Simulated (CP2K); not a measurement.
# CH4BFO2 (SMILES COB(O)F) at BLYP-D3(BJ)/DZVP-MOLOPT-SR-GTH (core potential)

Aim: the energy change on altering one bond length of CH4BFO2 at BLYP-D3(BJ)/DZVP-MOLOPT-SR-GTH (core potential), from 2 runs. 

The results are computed with CP2K 2026.2.

1 further run of the same task is left out (set aside as unsound or not needed). Runs told in other sessions of the task aren't counted.

### Step 1. The molecule

CH4BFO2: 9 atoms, total charge 0, spin state singlet. SMILES: `COB(O)F`. Geometry: relaxed at PBE0-D4/def2-TZVP. This is one conformer, not always the lowest.

Bond lengths: C1–O2 1.414 Å, O2–B3 1.344 Å, B3–O4 1.361 Å, B3–F5 1.336 Å, C1–H6 1.092 Å, C1–H7 1.091 Å, C1–H8 1.092 Å, O4–H9 0.959 Å. Some angles: C1–O2–B3 122.2°, O2–B3–O4 122.7°, O2–B3–F5 117.4°, O4–B3–F5 119.9°, O2–C1–H6 108.8°, O2–C1–H7 111.8°, O2–C1–H8 108.7°, B3–O4–H9 112.6°, H6–C1–H7 109.3°, H6–C1–H8 108.7°.

### Step 2. A single-point energy at BLYP-D3(BJ)/DZVP-MOLOPT-SR-GTH (core potential)

calc.inp reads:

```
&GLOBAL
    PROJECT calc
    RUN_TYPE ENERGY
    PRINT_LEVEL MEDIUM
&END GLOBAL
&FORCE_EVAL
    METHOD Quickstep
    &DFT
        BASIS_SET_FILE_NAME BASIS_MOLOPT
        POTENTIAL_FILE_NAME GTH_POTENTIALS
        CHARGE 0
        MULTIPLICITY 1
        &QS
            METHOD GPW
            EPS_DEFAULT 1.0E-10
        &END QS
        &MGRID
            CUTOFF 400
            REL_CUTOFF 50
            NGRIDS 4
        &END MGRID
        &POISSON
            PERIODIC NONE
            POISSON_SOLVER MULTIPOLE
        &END POISSON
        &SCF
            SCF_GUESS ATOMIC
            EPS_SCF 1.0E-06
            MAX_SCF 100
            ADDED_MOS 5
            &DIAGONALIZATION
                ALGORITHM STANDARD
            &END DIAGONALIZATION
            &MIXING
                METHOD BROYDEN_MIXING
                ALPHA 0.4
                NBUFFER 4
            &END MIXING
        &END SCF
        &XC
            &XC_FUNCTIONAL BLYP
            &END XC_FUNCTIONAL
            &VDW_POTENTIAL
                POTENTIAL_TYPE PAIR_POTENTIAL
                &PAIR_POTENTIAL
                    TYPE DFTD3(BJ)
                    PARAMETER_FILE_NAME dftd3.dat
                    REFERENCE_FUNCTIONAL BLYP
                    R_CUTOFF 15
                &END PAIR_POTENTIAL
            &END VDW_POTENTIAL
        &END XC
        &PRINT
            &MOMENTS
                PERIODIC F
                REFERENCE COM
                MAX_MOMENT 1
            &END MOMENTS
            &MO ON
                ENERGIES T
                OCCUPATION_NUMBERS T
                NDIGITS 6
                &EACH
                    QS_SCF 0
                &END EACH
                ADD_LAST NUMERIC
            &END MO
            &HIRSHFELD OFF
            &END HIRSHFELD
        &END PRINT
    &END DFT
    &SUBSYS
        &CELL
            ABC [angstrom] 10.3 10 11
            PERIODIC NONE
        &END CELL
        &COORD
            C     -0.649300     0.491300    -1.085900
            O     -0.487000     0.689600     0.304600
            B      0.320400    -0.085100     1.049500
            O      1.040400    -1.114300     0.524700
            F      0.401500     0.187700     2.355300
            H     -1.701500     0.285200    -1.291400
            H     -0.040700    -0.337700    -1.451200
            H     -0.363100     1.407000    -1.606600
            H      1.567700    -1.570100     1.184000
        &END COORD
        &TOPOLOGY
            &CENTER_COORDINATES
            &END CENTER_COORDINATES
        &END TOPOLOGY
        &KIND C
            BASIS_SET DZVP-MOLOPT-SR-GTH-q4
            POTENTIAL GTH-BLYP-q4
        &END KIND
        &KIND O
            BASIS_SET DZVP-MOLOPT-SR-GTH-q6
            POTENTIAL GTH-BLYP-q6
        &END KIND
        &KIND B
            BASIS_SET DZVP-MOLOPT-SR-GTH-q3
            POTENTIAL GTH-BLYP-q3
        &END KIND
        &KIND F
            BASIS_SET DZVP-MOLOPT-SR-GTH-q7
            POTENTIAL GTH-BLYP-q7
        &END KIND
        &KIND H
            BASIS_SET DZVP-MOLOPT-SR-GTH-q1
            POTENTIAL GTH-BLYP-q1
        &END KIND
    &END SUBSYS
&END FORCE_EVAL
```

Launch:

```sh
$ OMP_NUM_THREADS=1 cp2k.psmp -i calc.inp -o calc.out
```

What it wrote:

```text
CP2K| version string:                                       CP2K version 2026.2
[...]
 GLOBAL| Method name                                                        CP2K
[...]
 GLOBAL| Run type                                                         ENERGY
[...]
 DFT| Spin restricted Kohn-Sham (RKS) calculation                            RKS
 DFT| Multiplicity                                                             1
[...]
 DFT| Charge                                                                   0
[...]
 FUNCTIONAL| BECKE88:
 FUNCTIONAL| LYP:
[...]
 QS| Method:                                                                 GPW
[...]
 QS| Density cutoff [a.u.]:                                                200.0
[...]
 QS| Relative density cutoff [a.u.]:                                        25.0
[...]
                             - Atoms:                                          9
[...]
                             - Spherical basis functions:                     85
[...]
 Number of electrons:                                                         30
[...]
     1 NoMix/Diag. 0.40E+00    1.1     1.55708670       -66.6432705902 -6.66E+01
[...]
    43 Broy./Diag. 0.40E+00    1.4     0.00000089       -67.2691827805  6.10E-06
  *** SCF run converged in    43 steps ***
[...]
  Overlap energy of the core charge distribution:               0.00000423543308
  Self energy of the core charge distribution:               -173.05915354476684
  Core Hamiltonian energy:                                     50.60796039458950
  Hartree energy:                                              71.16573449085378
  Exchange-correlation energy:                                -15.97414907242759
  Dispersion energy:                                           -0.00957928422636
  Total energy:                                               -67.26918278054445
[...]
                     Mulliken Population Analysis
 #  Atom  Element  Kind  Atomic population                           Net charge
       1     C        1          4.107933                             -0.107933
       2     O        2          6.129697                             -0.129697
       3     B        3          2.650448                              0.349552
       4     O        2          6.237652                             -0.237652
       5     F        4          7.238045                             -0.238045
       6     H        5          0.926218                              0.073782
       7     H        5          0.927658                              0.072342
       8     H        5          0.926217                              0.073783
       9     H        5          0.856131                              0.143869
 # Total charge                             30.000000                 -0.000000
[...]
  Dipole moment [Debye]
    X=  0.5883018E+00 Y= -0.1054838E+01 Z= -0.1199832E+01  Total=      1.7024627
 ENERGY| Total FORCE_EVAL ( QS ) energy [hartree]            -67.269182780544455
[...]
```

Wall time 64 s (1 thread of Arm Neoverse V1, shared host); peak memory 1.3 GiB.

### Step 3. The distorted shape, same level

mol.inp reads:

```
&global
    project mol
    run_type ENERGY
    print_level MEDIUM
&end global

&force_eval
    method Quickstep
    &dft
        basis_set_file_name BASIS_MOLOPT
        potential_file_name GTH_POTENTIALS
        charge 0
        multiplicity 1
        &qs
            method GPW
            eps_default 1.0E-10
        &end qs
        &mgrid
            cutoff 400
            rel_cutoff 50
            ngrids 4
        &end mgrid
        &poisson
            periodic NONE
            poisson_solver MULTIPOLE
        &end poisson
        ! self-consistent field
        &scf
            scf_guess ATOMIC
            eps_scf 1.0E-06
            max_scf 150
            added_mos 3
            &diagonalization
                algorithm STANDARD
            &end diagonalization
            &mixing
                method BROYDEN_MIXING
                alpha 0.3
                nbuffer 8
            &end mixing
        &end scf
        &xc
            &xc_functional BLYP
            &end xc_functional
            &vdw_potential
                potential_type PAIR_POTENTIAL
                &pair_potential
                    type DFTD3(BJ)
                    parameter_file_name dftd3.dat
                    reference_functional BLYP
                    r_cutoff 15
                &end pair_potential
            &end vdw_potential
        &end xc
        &print
            &moments
                periodic F
                reference COM
                max_moment 1
            &end moments
            &mo ON
                energies T
                occupation_numbers T
                ndigits 6
                &each
                    qs_scf 0
                &end each
                add_last NUMERIC
            &end mo
            &hirshfeld OFF
            &end hirshfeld
        &end print
    &end dft
    ! atoms, cell and kinds
    &subsys
        &cell
            abc [angstrom] 10.3 10 12
            periodic NONE
        &end cell
        &coord
            C     -0.714179     0.273064    -2.130522
            O     -0.551879     0.471364    -0.740022
            B      0.255521    -0.303336     0.004878
            O      0.975521    -1.332536    -0.519922
            F      0.401500     0.187700     2.355300
            H     -1.766379     0.066964    -2.336022
            H     -0.105579    -0.555936    -2.495822
            H     -0.427979     1.188764    -2.651222
            H      1.502821    -1.788336     0.139378
        &end coord
        &topology
            &center_coordinates
            &end center_coordinates
        &end topology
        &kind C
            basis_set DZVP-MOLOPT-SR-GTH-q4
            potential GTH-BLYP-q4
        &end kind
        &kind O
            basis_set DZVP-MOLOPT-SR-GTH-q6
            potential GTH-BLYP-q6
        &end kind
        &kind B
            basis_set DZVP-MOLOPT-SR-GTH-q3
            potential GTH-BLYP-q3
        &end kind
        &kind F
            basis_set DZVP-MOLOPT-SR-GTH-q7
            potential GTH-BLYP-q7
        &end kind
        &kind H
            basis_set DZVP-MOLOPT-SR-GTH-q1
            potential GTH-BLYP-q1
        &end kind
    &end subsys
&end force_eval
```

Launch:

```sh
$ OMP_NUM_THREADS=1 cp2k.psmp mol.inp > mol.out
```

What it wrote (excerpt; [...] marks lines left out):

```text
CP2K| version string:                                       CP2K version 2026.2
[...]
 GLOBAL| Method name                                                        CP2K
[...]
 GLOBAL| Run type                                                         ENERGY
[...]
 DFT| Spin restricted Kohn-Sham (RKS) calculation                            RKS
 DFT| Multiplicity                                                             1
[...]
 DFT| Charge                                                                   0
[...]
 FUNCTIONAL| BECKE88:
 FUNCTIONAL| LYP:
[...]
 QS| Method:                                                                 GPW
[...]
 QS| Density cutoff [a.u.]:                                                200.0
[...]
 QS| Relative density cutoff [a.u.]:                                        25.0
[...]
                             - Atoms:                                          9
[...]
                             - Spherical basis functions:                     85
[...]
 Number of electrons:                                                         30
[...]
     1 NoMix/Diag. 0.30E+00    1.4     1.56254758       -66.4292271591 -6.64E+01
[...]
    81 Broy./Diag. 0.30E+00    1.7     0.00000040       -67.1231822120  2.23E-08
  *** SCF run converged in    81 steps ***
[...]
  Overlap energy of the core charge distribution:               0.00000336126328
  Self energy of the core charge distribution:               -173.05915354476684
  Core Hamiltonian energy:                                     49.95252080846328
  Hartree energy:                                              71.75999330127281
  Exchange-correlation energy:                                -15.76652018097261
  Dispersion energy:                                           -0.01002595724975
  Total energy:                                               -67.12318221198983
[...]
                     Mulliken Population Analysis
 #  Atom  Element  Kind  Atomic population                           Net charge
       1     C        1          4.078752                             -0.078752
       2     O        2          6.073372                             -0.073372
       3     B        3          2.585120                              0.414880
[...]
  Dipole moment [Debye]
    X=  0.2428394E+00 Y= -0.2026611E+01 Z= -0.6007107E+01  Total=      6.3444038
 ENERGY| Total FORCE_EVAL ( QS ) energy [hartree]            -67.123182211989828
[...]
```

Wall time 2.4 min (1 thread of Arm Neoverse V1, shared host); peak memory 1.7 GiB.

### Step 4. Summary of results

Level: BLYP-D3(BJ)/DZVP-MOLOPT-SR-GTH (core potential).

| quantity | value |
| --- | --- |
| first shape: total energy | -67.26918 Eh |
| first shape: dipole moment | 1.70 D |
| first shape: HOMO energy | -7.11 eV |
| first shape: LUMO energy | 1.24 eV |
| first shape: HOMO–LUMO gap | 8.35 eV |
| first shape: dispersion energy | -25.15 kJ/mol |
| distorted shape: total energy | -67.12318 Eh |
| distorted shape: dipole moment | 6.34 D |
| distorted shape: HOMO energy | -6.06 eV |
| distorted shape: LUMO energy | -3.62 eV |
| distorted shape: HOMO–LUMO gap | 2.43 eV |
| distorted shape: dispersion energy | -26.32 kJ/mol |
| energy change with the B3–F5 bond stretched from 1.336 to 2.406 Å | 3.973 eV |

**Reading.** With the B3–F5 bond stretched from 1.336 to 2.406 Å the energy rises by 3.97 eV (383 kJ/mol). The first shape isn't relaxed at this level, so the change isn't measured from a minimum. A restricted reference can't describe the breaking bond well at this length.
